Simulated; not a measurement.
Predict the output of the script below (unnamed code through its Python package).

`x2c_ccu.py`
```python
"""CCu(+) with and without the spin-free two-component Hamiltonian."""

import dft as az
import numpy as np

FUNCTIONAL = "b3lyp"
CHARGE = 1

GEOMETRY = """
Cu    0.00000    0.00000    0.00000
C     0.00000    0.00000    3.67547
"""


def main() -> None:
    geometry = az.Crystal.molecule()
    for line in GEOMETRY.strip().splitlines():
        symbol, *xyz = line.split()
        geometry = geometry.atom(symbol, [float(v) for v in xyz])

    base = (
        geometry.calculation()
        .functional(FUNCTIONAL)
        .charge(CHARGE)
        .forces()
    )
    # a set contracted for a scalar-relativistic Hamiltonian goes with the relativistic run
    sets = {"none": "cc-pVTZ", "scalar": "cc-pVTZ-DK"}
    found = {kind: base.basis(gaussian=basis).pseudopotentials(relativity=kind).run().report for kind, basis in sets.items()}
    for kind, each in found.items():
        dipole = 4.803205 * np.linalg.norm(each["charge_distribution"]["dipole_moment_e_ang"])
        print(f"{kind:7s} E = {each['free_energy_ev']:.4f} eV  dipole {dipole:.3f} D  largest force {np.abs(each['forces_ev_ang']).max():.4f} eV/A")
    print(f"relativity lowers the total energy by {found['none']['free_energy_ev'] - found['scalar']['free_energy_ev']:.3f} eV")


if __name__ == "__main__":
    main()
```

```console
$ python x2c_ccu.py
none    E = -45663.8507 eV  dipole 1.062 D  largest force 0.5409 eV/A
scalar  E = -46051.9710 eV  dipole 1.358 D  largest force 0.5511 eV/A
relativity lowers the total energy by 388.120 eV
```

Notes:
- The input holds a mistake (lengths in bohr are read as angstrom), so what it prints is no property of CCu.
- The geometry is a force-field or estimated start, not a minimum of this method. The basis set changes with the Hamiltonian (a set recontracted for scalar relativity), and most of the change in the total lies in the cores.
- An ion's dipole depends on the origin; the program takes it about the centre of nuclear charge.
- b3lyp holds the VWN-RPA fit, as in Gaussian; the form of ORCA and Turbomole is b3lyp5.
- The spin state was assumed, and another may lie lower.
- It ran for 9.9 s on 1 thread of Arm Neoverse V1, with other jobs on the host, peak memory 0.28 GiB.

(Lines on the test bed's own set-up are left out of the output.)
